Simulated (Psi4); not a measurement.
# AlHBrO (SMILES [OH][Al][Br]): UB3LYP/def2-SVPD

Aim: the energy change on altering one bond length of AlHBrO at UB3LYP/def2-SVPD, from 2 runs. 

Program for the calculation: Psi4 1.11.

1 further run of the same task is left out (set aside as unsound or not needed).

### 1 The system as given

The species is AlHBrO (4 atoms), meant as a doublet with charge 0. SMILES: `[OH][Al][Br]`. Geometry: relaxed at PBE0-D4/def2-TZVP.

Bond lengths: O1–Al2 1.695 Å, Al2–Br3 2.270 Å, O1–H4 0.957 Å. Angles: O1–Al2–Br3 116.9°, Al2–O1–H4 123.5°.

### 2 A single-point energy at UB3LYP/def2-SVPD

calc.py

```python
import psi4

psi4.set_memory(1600000000)
psi4.set_num_threads(1)
psi4.core.set_output_file('albrho.out', False)

molecule = psi4.geometry("""
0 2
O     -0.417900     0.558200    -0.729100
Al    -0.100700    -0.215000     0.745000
Br     1.740900    -1.539700     0.836000
H     -1.166700     1.136400    -0.872200
symmetry c1
""")

options = {'reference': 'uks', 'puream': True, 'e_convergence': 1e-09, 'd_convergence': 1e-08, 'scf_type': 'pk', 'dft_radial_points': 99, 'dft_spherical_points': 590, 'maxiter': 200}
psi4.set_options(options)

energy_value = psi4.energy("b3lyp/def2-SVPD")
print(f'total energy {energy_value:.8f} hartree = {energy_value * 27.211386:.5f} eV')
```

Launch:

```console
$ python calc.py
```

albrho.out:

```text
=> Loading Basis Set <=

    Name: DEF2-SVPD
    Role: ORBITAL
    Keyword: BASIS

         ---------------------------------------------------------
                                   SCF
                              UKS Reference
                        1 Threads,   1525 MiB Core
         ---------------------------------------------------------

  ==> Geometry <==

    Molecular point group: c1
    Full point group: C1

    Geometry (in Angstrom), charge = 0, multiplicity = 2:

       Center              X                  Y                   Z               Mass
    ------------   -----------------  -----------------  -----------------  -----------------
         O           -1.449707076738     1.512109245411    -1.327427860871    15.994914619570
         AL          -1.132507076738     0.738909245411     0.146672139129    26.981538530000
         BR           0.709092923262    -0.585790754589     0.237672139129    78.918337600000
         H           -2.198507076738     2.090309245411    -1.470527860871     1.007825032230

  Running in c1 symmetry.

  Rotational constants: A =      1.02893  B =      0.07856  C =      0.07299 [cm^-1]
  Rotational constants: A =  30846.57422  B =   2355.19976  C =   2188.13140 [MHz]
  Nuclear repulsion =  193.839924876928848

  Charge       = 0
  Multiplicity = 2
  Electrons    = 57
  Nalpha       = 29
  Nbeta        = 28

  ==> Algorithm <==

  SCF Algorithm Type is PK.
  DIIS enabled.
  MOM disabled.
  Fractional occupation disabled.
  Guess Type is SAD.
  Energy threshold   = 1.00e-09
  Density threshold  = 1.00e-08
  Integral threshold = 1.00e-12

  ==> Primary Basis <==

  Basis Set: DEF2-SVPD
    Blend: DEF2-SVPD
    Number of shells: 38
    Number of basis functions: 96
    Number of Cartesian functions: 104
    Spherical Harmonics?: true
    Max angular momentum: 2

  ==> DFT Potential <==

   => LibXC <=

    Version 7.1.2

   => Composite Functional: B3LYP <=

    B3LYP Hyb-GGA Exchange-Correlation Functional

    Deriv               =              1
    GGA                 =           TRUE
    Meta                =          FALSE

    Exchange Hybrid     =           TRUE
    MP2 Hybrid          =          FALSE

   => Exchange Functionals <=

    0.0800   Slater exchange
    0.7200         Becke 88

   => Exact (HF) Exchange <=

    0.2000               HF

   => Correlation Functionals <=

    0.1900   Vosko, Wilk & Nusair (VWN5_RPA)
    0.8100   Lee, Yang & Parr

   => LibXC Density Thresholds  <==

    XC_HYB_GGA_XC_B3LYP:  1.00E-15

   => Molecular Quadrature <=

    Radial Scheme          =       TREUTLER
    Pruning Scheme         =           NONE
    Nuclear Scheme         =       TREUTLER

    Blocking Scheme        =         OCTREE
    BS radius alpha        =              1
    Pruning alpha          =              1
    Radial Points          =             99
    Spherical Points       =            590
    Total Points           =         225115
    Total Blocks           =           1738
    Max Points             =            256
    Max Functions          =             94
    Weights Tolerance      =       1.00E-15

  ==> Integral Setup <==

  Using in-core PK algorithm.
   Calculation information:
      Number of atoms:                   4
      Number of AO shells:              38
      Number of primitives:             74
      Number of atomic orbitals:       104
      Number of basis functions:        96

      Integral cutoff                 1.00e-12
      Number of threads:                 1

  Performing in-core PK
  Using 21682992 doubles for integral storage.
  We computed 243746 shell quartets total.
  Whereas there are 274911 unique shell quartets.

  ==> DiskJK: Disk-Based J/K Matrices <==

    J tasked:                  Yes
    K tasked:                  Yes
    wK tasked:                  No
    Memory [MiB]:              655
    Schwarz Cutoff:          1E-12

  Cached 100.0% of DFT collocation blocks in 0.477 [GiB].

  Minimum eigenvalue in the overlap matrix is 3.6358378879E-04.
  Reciprocal condition number of the overlap matrix is 5.9895217602E-05.
    Using symmetric orthogonalization.

  ==> Pre-Iterations <==

  SCF Guess: Superposition of Atomic Densities via on-the-fly atomic UHF (no occupation information).

   -------------------------
    Irrep   Nso     Nmo
   -------------------------
     A         96      96
   -------------------------
    Total      96      96
   -------------------------

  ==> Iterations <==

                        Total Energy        Delta E     RMS |[F,P]|

   @UKS iter SAD: -2890.23343840876169   -2.89023e+03   0.00000e+00
   @UKS iter   1: -2891.52478708311401   -1.29135e+00   1.67219e-02 DIIS/ADIIS
   @UKS iter   2: -2889.85301758120750    1.67177e+00   2.47659e-02 DIIS/ADIIS
   @UKS iter   3: -2891.97301072503296   -2.11999e+00   6.46910e-03 DIIS/ADIIS
   @UKS iter   4: -2892.10063291301776   -1.27622e-01   1.22564e-03 DIIS/ADIIS
   @UKS iter   5: -2892.10479440757945   -4.16149e-03   4.56675e-04 DIIS/ADIIS
   @UKS iter   6: -2892.10607116542724   -1.27676e-03   1.36328e-04 DIIS/ADIIS
   @UKS iter   7: -2892.10617417966478   -1.03014e-04   2.58566e-05 DIIS
   @UKS iter   8: -2892.10617797539044   -3.79573e-06   4.29702e-06 DIIS
   @UKS iter   9: -2892.10617817775073   -2.02360e-07   1.68717e-06 DIIS
   @UKS iter  10: -2892.10617819801791   -2.02672e-08   5.37157e-07 DIIS
   @UKS iter  11: -2892.10617820067955   -2.66164e-09   1.66552e-07 DIIS
   @UKS iter  12: -2892.10617820089192   -2.12367e-10   6.80000e-08 DIIS
   @UKS iter  13: -2892.10617820092466   -3.27418e-11   1.66794e-08 DIIS
   @UKS iter  14: -2892.10617820092784   -3.18323e-12   3.58060e-09 DIIS
  Energy and wave function converged.

  ==> Post-Iterations <==

   Electrons on quadrature grid:
      Nalpha   =   29.0000004408 ; deviation = 4.408e-07
      Nbeta    =   28.0000004442 ; deviation = 4.442e-07
      Ntotal   =   57.0000008850 ; deviation = 8.850e-07

   @Spin Contamination Metric:   1.670846698E-03
   @S^2 Expected:                7.500000000E-01
   @S^2 Observed:                7.516708467E-01
   @S   Expected:                5.000000000E-01
   @S   Observed:                5.000000000E-01

    Orbital Energies [Eh]
    ---------------------

    Alpha Occupied:

       1A   -482.789995     2A    -62.471012     3A    -56.302321
       4A    -56.300614     5A    -56.300409     6A    -56.086676
       7A    -19.150673     8A     -8.688567     9A     -6.517743
      10A     -6.511718    11A     -6.510965    12A     -4.184415
      13A     -2.741451    14A     -2.740108    15A     -2.737382
      16A     -2.632796    17A     -2.631219    18A     -2.630617
      19A     -2.625985    20A     -2.625972    21A     -0.986938
      22A     -0.771434    23A     -0.528811    24A     -0.396727
      25A     -0.374387    26A     -0.353079    27A     -0.309487
      28A     -0.308021    29A     -0.224404

    Alpha Virtual:

      30A     -0.056991    31A     -0.011090    32A      0.006542
      33A      0.024565    34A      0.053381    35A      0.060578
      36A      0.061691    37A      0.067584    38A      0.085227
      39A      0.098855    40A      0.100397    41A      0.120149
      42A      0.124984    43A      0.159337    44A      0.162106
      45A      0.173750    46A      0.198788    47A      0.212021
      48A      0.226117    49A      0.233215    50A      0.233639
      51A      0.245331    52A      0.277762    53A      0.283746
      54A      0.299555    55A      0.360233    56A      0.367152
      57A      0.395671    58A      0.439331    59A      0.445909
      60A      0.470085    61A      0.473900    62A      0.484934
      63A      0.520811    64A      0.612494    65A      0.614873
      66A      0.649704    67A      0.663064    68A      0.708218
      69A      0.732558    70A      0.743738    71A      0.769491
      72A      0.775950    73A      0.806134    74A      0.806259
      75A      0.853762    76A      0.863210    77A      0.942243
      78A      1.074770    79A      1.131634    80A      1.192895
      81A      1.357347    82A      1.668162    83A      1.721771
      84A      1.765662    85A      1.977563    86A      2.297849
      87A      2.807851    88A      2.886819    89A      3.003393
      90A      3.123754    91A      3.549515    92A      3.552909
      93A      3.573693    94A      3.592282    95A      3.704257
      96A      3.848221

    Beta Occupied:

       1A   -482.789558     2A    -62.470762     3A    -56.301494
       4A    -56.300450     5A    -56.300169     6A    -56.083710
       7A    -19.147873     8A     -8.687901     9A     -6.516192
      10A     -6.511417    11A     -6.510514    12A     -4.179939
      13A     -2.738400    14A     -2.735247    15A     -2.733412
      16A     -2.631691    17A     -2.630353    18A     -2.629662
      19A     -2.625720    20A     -2.625698    21A     -0.980657
      22A     -0.766039    23A     -0.524881    24A     -0.382368
      25A     -0.362793    26A     -0.350838    27A     -0.307910
      28A     -0.304760

    Beta Virtual:

      29A     -0.125657    30A     -0.032502    31A     -0.003246
      32A      0.016985    33A      0.031946    34A      0.055637
      35A      0.061532    36A      0.067892    37A      0.068492
      38A      0.089432    39A      0.101254    40A      0.105166
      41A      0.123489    42A      0.127038    43A      0.163009
      44A      0.164947    45A      0.177988    46A      0.201598
      47A      0.218361    48A      0.232135    49A      0.237563
      50A      0.241777    51A      0.249432    52A      0.285233
      53A      0.285894    54A      0.305972    55A      0.363219
      56A      0.372225    57A      0.397838    58A      0.445327
      59A      0.462282    60A      0.478873    61A      0.488105
      62A      0.501044    63A      0.526644    64A      0.619141
      65A      0.625014    66A      0.655258    67A      0.670074
      68A      0.713290    69A      0.733896    70A      0.745051
      71A      0.776589    72A      0.781564    73A      0.809431
      74A      0.815356    75A      0.858597    76A      0.874007
      77A      0.952517    78A      1.076697    79A      1.136882
      80A      1.195196    81A      1.361989    82A      1.670343
      83A      1.726376    84A      1.765492    85A      1.979542
      86A      2.299233    87A      2.814369    88A      2.893318
      89A      3.004559    90A      3.130918    91A      3.550297
      92A      3.553694    93A      3.576267    94A      3.595294
      95A      3.707733    96A      3.850428

    Final Occupation by Irrep:
              A
    DOCC [    28 ]
    SOCC [     1 ]
    NA   [    29 ]
    NB   [    28 ]

  @UKS Final Energy: -2892.10617820092784

   => Energetics <=

    Nuclear Repulsion Energy =            193.8399248769288477
    One-Electron Energy =               -4409.8657553945567997
    Two-Electron Energy =                1419.6805298952574503
    DFT Exchange-Correlation Energy =     -95.7608775785579667
    Empirical Dispersion Energy =           0.0000000000000000
    VV10 Nonlocal Energy =                  0.0000000000000000
    Total Energy =                      -2892.1061782009278431

  UHF NO Occupations:
  HONO-2 :   27  A 1.9998239
  HONO-1 :   28  A 1.9994778
  HONO-0 :   29  A 1.0000000
  LUNO+0 :   30  A 0.0005222
  LUNO+1 :   31  A 0.0001761
  LUNO+2 :   32  A 0.0001038
  LUNO+3 :   33  A 0.0000115

Computation Completed

Properties will be evaluated at   0.000000,   0.000000,   0.000000 [a0]

Properties computed using the SCF density matrix

 Multipole Moments:

 ------------------------------------------------------------------------------------
     Multipole            Electronic (a.u.)      Nuclear  (a.u.)        Total (a.u.)
 ------------------------------------------------------------------------------------

 L = 1.  Multiply by 2.5417464519 to convert [e a0] to [Debye]
 Dipole X            :          6.1081312           -6.9929379           -0.8848068
 Dipole Y            :         -5.6944420            6.2178169            0.5233749
 Dipole Z            :          3.7825138           -3.5237498            0.2587641
 Magnitude           :                                                    1.0600769

 ------------------------------------------------------------------------------------

	total time  =         13 seconds =       0.22 minutes
```

The script printed:

```text
total energy -2892.10617820 hartree = -78698.21757 eV
```

Run time: 15 s. Hardware: 1 thread of Intel Xeon Platinum 8488C (Sapphire Rapids), shared host; peak memory 0.88 GiB.

[end of part 1 of 2]
